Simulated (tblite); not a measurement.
# CH5AuO (SMILES [CH3][Au-][OH2+]): GFN2-xTB

What is the electronic atomisation energy of CH5AuO at GFN2-xTB? 

The calculation is run with tblite 0.8.0.

13 further runs of the same task are left out: 13 set aside as unsound or not needed.

### 1 The structure to begin with

CH5AuO has 8 atoms, charge 0, and is taken as a singlet. As SMILES, `[CH3][Au-][OH2+]`. The shape was relaxed beforehand at GFN2-xTB. This is one conformer, not always the lowest.

Bond lengths: C1–Au2 2.041 Å, Au2–O3 2.329 Å, C1–H4 1.085 Å, C1–H5 1.085 Å, C1–H6 1.085 Å, O3–H7 0.962 Å, O3–H8 0.962 Å. Angles: C1–Au2–O3 178.5°, Au2–C1–H4 111.9°, Au2–C1–H5 112.0°, Au2–C1–H6 111.9°, Au2–O3–H7 108.1°, Au2–O3–H8 108.0°, H4–C1–H5 106.9°, H4–C1–H6 106.9°, H5–C1–H6 106.9°, H7–O3–H8 108.4°.

### 2 Vibrational wavenumbers at GFN2-xTB

Contents of molecule.xyz:

```xyz
8

C     -1.067639     1.313276    -0.665188
Au     0.210814    -0.157436    -0.059246
O      1.642105    -1.837085     0.686064
H     -2.075110     0.939085    -0.812358
H     -0.757661     1.760868    -1.603124
H     -1.133139     2.116513     0.060953
H      1.109440    -2.607776     0.903687
H      2.071190    -1.527446     1.489232
```

Contents of script.py:

```python
"""GFN2-xTB harmonic vibrations"""
import json
import numpy as np
from tblite.interface import Calculator
from tblite.interface import symbols_to_numbers
from ase.data import atomic_masses

symbols = list(map(str, np.loadtxt("molecule.xyz", skiprows=2, usecols=0, dtype=str, ndmin=1)))
numbers = np.array(symbols_to_numbers(symbols))
positions = np.loadtxt("molecule.xyz", skiprows=2, usecols=(1, 2, 3), ndmin=2) / 0.5291772

calc = Calculator("GFN2-xTB", numbers, positions, charge=0, uhf=0)
calc.set("verbosity", 0)
calc.set("accuracy", 0.01)
result = calc.singlepoint()
h = 0.005  # bohr
n = positions.size
H, D = np.zeros((n, n)), np.zeros((n, 3))
for a in range(n):
    g, d = [], []
    for sign in (1, -1):
        x = positions.ravel().copy()
        x[a] += sign * h
        calc.update(x.reshape(-1, 3))
        y = calc.singlepoint()
        g.append(y.get('gradient').ravel())
        d.append(y.get('dipole'))
    H[a], D[a] = (g[0] - g[1]) / (2 * h), (d[0] - d[1]) / (2 * h)
mass = np.repeat(atomic_masses[numbers], 3)
H = (H + H.T) / 2 / np.sqrt(np.outer(mass, mass))
# project out translations and rotations
com = positions - atomic_masses[numbers] @ positions / atomic_masses[numbers].sum()
T = [np.tile(v, len(numbers)) for v in np.eye(3)] + [np.cross(com, v).ravel() for v in np.eye(3)]
U, sv, _ = np.linalg.svd((np.array(T) * np.sqrt(mass)).T)
Q = U[:, (sv > 1e-3 * sv.max()).sum():]
w, V = np.linalg.eigh(Q.T @ H @ Q)
freq = np.sign(w) * np.sqrt(np.abs(w)) * 5140.487
inten = (((Q @ V).T / np.sqrt(mass)) @ D) ** 2
inten = inten.sum(axis=1) * 974.88
print(f"E = {result.get('energy'):.8f} Eh, max gradient {np.abs(result.get('gradient')).max():.2e} Eh/bohr")
print("mode   frequency/cm^-1   IR/(km/mol)")
for i, (v, s) in enumerate(zip(freq, inten), 1):
    print(f"{i:4d} {v:14.2f} {s:14.3f}")
zpe = freq[freq > 0].sum() / 2 / 219474.63
print(f"imaginary modes: {(freq < -10).sum()}, zero-point energy {zpe:.6f} Eh = {zpe * 627.5095:.4f} kcal/mol")
out = {k: np.asarray(result.get(k)).tolist() for k in ("energy", "gradient", "charges", "dipole", "orbital-energies", "orbital-occupations")}
out.update(symbols=symbols, positions=(positions * 0.529177210903).tolist(), frequencies=freq.tolist(), intensities=inten.tolist(), zpe=zpe)
json.dump(out, open("results.json", "w"))
```

Started as:

```console
$ python script.py
```

The log of the run:

```text
E = -12.58750818 Eh, max gradient 2.77e-05 Eh/bohr
mode   frequency/cm^-1   IR/(km/mol)
   1           4.28         50.484
   2          90.89          2.739
   3          93.86          3.610
   4         231.05         14.019
   5         411.36         20.552
   6         422.57        380.332
   7         502.17          8.164
   8         756.68         37.917
   9         757.93         37.072
  10        1353.02          3.669
  11        1483.94        139.645
  12        1549.47          0.156
  13        1549.55          0.149
  14        3040.09         77.883
  15        3042.57         74.774
  16        3056.47         54.923
  17        3580.51         13.527
  18        3581.89         51.032
imaginary modes: 0, zero-point energy 0.058112 Eh = 36.4660 kcal/mol
```

Run time: 0.35 s. Hardware: 1 thread of Intel Xeon at 2.70GHz, shared host.

### 3 The Au atom: the energy at GFN2-xTB

Contents of job.py:

```python
import json
import numpy as np
from tblite.interface import Calculator

symbols = ["Au"]
numbers = np.array([79])
positions = np.array([  # bohr
    [0.000000, 0.000000, 0.000000],
])

tb = Calculator("GFN2-xTB", numbers, positions, charge=0, uhf=1)
tb.set("verbosity", 0)
tb.set("accuracy", 0.1)
tb.add("spin-polarization", 1.0)
result = tb.singlepoint()

print(f"total energy: {result.get('energy') * 627.5095:.8f} kcal/mol")
eps = np.atleast_2d(result.get("orbital-energies")) * 27.211386
occ = np.atleast_2d(result.get("orbital-occupations"))
filled = occ.sum(axis=0) if eps.shape[0] == 1 else occ[0]
homo = np.nonzero(filled > 0.5)[0].max()
print(f"HOMO {eps[0, homo]:.4f} eV")
if homo + 1 < eps.shape[1]:
    print(f"LUMO {eps[0, homo + 1]:.4f} eV, gap {eps[0, homo + 1] - eps[0, homo]:.4f} eV")
mu = result.get("dipole") * 2.541746
print(f"dipole: {np.linalg.norm(mu):.4f} D, components " + " ".join(f"{c:.4f}" for c in mu))
q = result.get("charges")
print("Charges:", " ".join(f"{s}{i + 1}={c:+.4f}" for i, (s, c) in enumerate(zip(symbols, q))))
out = {k: np.asarray(result.get(k)).tolist() for k in ("energy", "gradient", "charges", "dipole", "orbital-energies", "orbital-occupations")}
out.update(symbols=symbols, positions=(positions * 0.529177210903).tolist())
json.dump(out, open("results.json", "w"))
```

Run the same way, it converges to -3.80907 Eh (log not shown).

### 4 The C atom: a single-point energy at GFN2-xTB

Contents of xtb_job.py:

```python
# GFN2-xTB single point
import json
import numpy as np
from tblite.interface import Calculator

symbols = ["C"]
numbers = np.array([6])
positions = np.array([  # bohr
    [0.000000, 0.000000, 0.000000],
])

xtb = Calculator("GFN2-xTB", numbers, positions, charge=0, uhf=2)
xtb.set("accuracy", 0.1)
xtb.add("spin-polarization", 1.0)
sp = xtb.singlepoint()

print(f"Total energy: {sp.get('energy') * 627.5095:.8f} kcal/mol")
eps = np.atleast_2d(sp.get("orbital-energies")) * 27.211386
occ = np.atleast_2d(sp.get("orbital-occupations"))
filled = occ.sum(axis=0) if eps.shape[0] == 1 else occ[0]
homo = np.nonzero(filled > 0.5)[0].max()
print("  MO   occupation   energy/eV")
for i in range(max(0, homo - 4), min(eps.shape[1], homo + 5)):
    print(f"{i + 1:4d} {filled[i]:10.4f} {eps[0, i]:12.4f}")
mu = sp.get("dipole") * 2.541746
print(f"dipole: {np.linalg.norm(mu):.4f} D, components " + " ".join(f"{c:.4f}" for c in mu))
q = sp.get("charges")
print("Charges:", " ".join(f"{s}{i + 1}={c:+.4f}" for i, (s, c) in enumerate(zip(symbols, q))))
out = {k: np.asarray(sp.get(k)).tolist() for k in ("energy", "gradient", "charges", "dipole", "orbital-energies", "orbital-occupations")}
out.update(symbols=symbols, positions=(positions * 0.529177210903).tolist())
json.dump(out, open("results.json", "w"))
```

Started as:

```console
$ python xtb_job.py
```

The log of the run:

```text
------------------------------------------------------------
  cycle        total energy    energy error   density error
------------------------------------------------------------
      1     -1.838646371365  -1.8386464E+00   5.2223297E-01
      2     -1.838646371365   0.0000000E+00   3.1333978E-01
      3     -1.838646371365   0.0000000E+00   1.8798507E-05
      4     -1.838646371365   0.0000000E+00   8.7722993E-14
------------------------------------------------------------

 total:                                   0.001 sec
Total energy: -1153.76806517 kcal/mol
  MO   occupation   energy/eV
   1     1.0000     -20.1878
   2     0.6667     -14.1114
   3     0.6667     -14.1114
   4     0.6667     -14.1114
dipole: 0.0000 D, components 0.0000 0.0000 0.0000
Charges: C1=+0.0000
```

Wall time 0.16 s (1 thread of Intel Xeon at 2.70GHz, shared host).

### 5 The H atom: the energy at GFN2-xTB

Contents of job.py:

```python
import json
import numpy as np
from ase import Atoms
from ase.units import Bohr
from tblite.ase import TBLite
from ase.units import Hartree
from ase.units import Debye

molecule = Atoms(["H"], positions=Bohr * np.array([
    [0.000000, 0.000000, 0.000000],
]))
start = molecule.get_positions()

molecule.calc = TBLite(
    method="GFN2-xTB",
    multiplicity=2,
    accuracy=0.1,
    spin_polarization=1.0,
)
print(f"E: {molecule.get_potential_energy() / Hartree:.6f} Eh")
print(f"Dipole: {np.linalg.norm(molecule.get_dipole_moment()) / Debye:.4f} D")
print("Charges:", np.round(molecule.get_charges(), 4))
json.dump(dict(energy=molecule.get_potential_energy(), forces=molecule.get_forces().tolist(), dipole=molecule.get_dipole_moment().tolist(), charges=molecule.get_charges().tolist(),
               symbols=molecule.get_chemical_symbols(), start=start.tolist(), final=molecule.positions.tolist()), open("results.json", "w"))
```

Run the same way, it converges to -0.42930 Eh (log not shown).

### 6 The O atom: the energy at GFN2-xTB

Contents of geom.xyz:

```xyz
1

O      0.000000     0.000000     0.000000
```

Contents of script.py:

```python
# GFN2-xTB single point
import json
import numpy as np
from tblite.interface import Calculator
from tblite.interface import symbols_to_numbers

symbols = list(map(str, np.loadtxt("geom.xyz", skiprows=2, usecols=0, dtype=str, ndmin=1)))
numbers = np.array(symbols_to_numbers(symbols))
positions = np.loadtxt("geom.xyz", skiprows=2, usecols=(1, 2, 3), ndmin=2) / 0.5291772

xtb = Calculator("GFN2-xTB", numbers, positions, charge=0, uhf=2)
xtb.set("accuracy", 0.1)
xtb.add("spin-polarization", 1.0)
sp = xtb.singlepoint()

print(f"total energy: {sp.get('energy') * 627.5095:.8f} kcal/mol")
eps = np.atleast_2d(sp.get("orbital-energies")) * 27.211386
occ = np.atleast_2d(sp.get("orbital-occupations"))
filled = occ.sum(axis=0) if eps.shape[0] == 1 else occ[0]
homo = np.nonzero(filled > 0.5)[0].max()
print("  MO   occupation   energy/eV")
for i in range(max(0, homo - 4), min(eps.shape[1], homo + 5)):
    print(f"{i + 1:4d} {filled[i]:10.4f} {eps[0, i]:12.4f}")
mu = sp.get("dipole") * 2.541746
print(f"|mu|: {np.linalg.norm(mu):.4f} D, components " + " ".join(f"{c:.4f}" for c in mu))
q = sp.get("charges")
print("Charges:", " ".join(f"{s}{i + 1}={c:+.4f}" for i, (s, c) in enumerate(zip(symbols, q))))
out = {k: np.asarray(sp.get(k)).tolist() for k in ("energy", "gradient", "charges", "dipole", "orbital-energies", "orbital-occupations")}
out.update(symbols=symbols, positions=(positions * 0.529177210903).tolist())
json.dump(out, open("results.json", "w"))
```

Run the same way, it converges to -3.82331 Eh (log not shown).

### 7 Summary of results

Level: GFN2-xTB.

```
                                      quantity         value
                        molecule: total energy  -12.58751 Eh
                       molecule: dipole moment        5.85 D
                         molecule: HOMO energy      -9.05 eV
                         molecule: LUMO energy      -3.00 eV
                       molecule: HOMO–LUMO gap       6.05 eV
            molecule: largest force on an atom    0.002 eV/Å
          molecule: lowest harmonic wavenumber        4 cm⁻¹
         molecule: highest harmonic wavenumber     3582 cm⁻¹
                   molecule: zero-point energy  152.6 kJ/mol
                         Au atom: total energy   -3.80907 Eh
                        Au atom: dipole moment        0.00 D
Au atom: HOMO energy (as the program lists it)      -8.04 eV
Au atom: LUMO energy (as the program lists it)       0.64 eV
             Au atom: largest force on an atom    0.000 eV/Å
                          C atom: total energy   -1.83865 Eh
                         C atom: dipole moment        0.00 D
 C atom: HOMO energy (as the program lists it)     -14.11 eV
              C atom: largest force on an atom    0.000 eV/Å
                          H atom: total energy   -0.42930 Eh
                         H atom: dipole moment        0.00 D
              H atom: largest force on an atom    0.000 eV/Å
                          O atom: total energy   -3.82331 Eh
                         O atom: dipole moment        0.00 D
 O atom: HOMO energy (as the program lists it)     -17.02 eV
              O atom: largest force on an atom    0.000 eV/Å
                 electronic atomisation energy     26.395 eV
```

Taking the molecule apart into free atoms costs 26.40 eV (2547 kJ/mol), before zero-point energy and without spin-orbit coupling. Tight-binding and semi-empirical models aren't fitted to free atoms, so this value can be far from the true one. All 18 modes (molecule) are real, though the softest (4 cm⁻¹) is within numerical noise. Mulliken charges (molecule) run from -0.48 on O3 to +0.31 on H8.
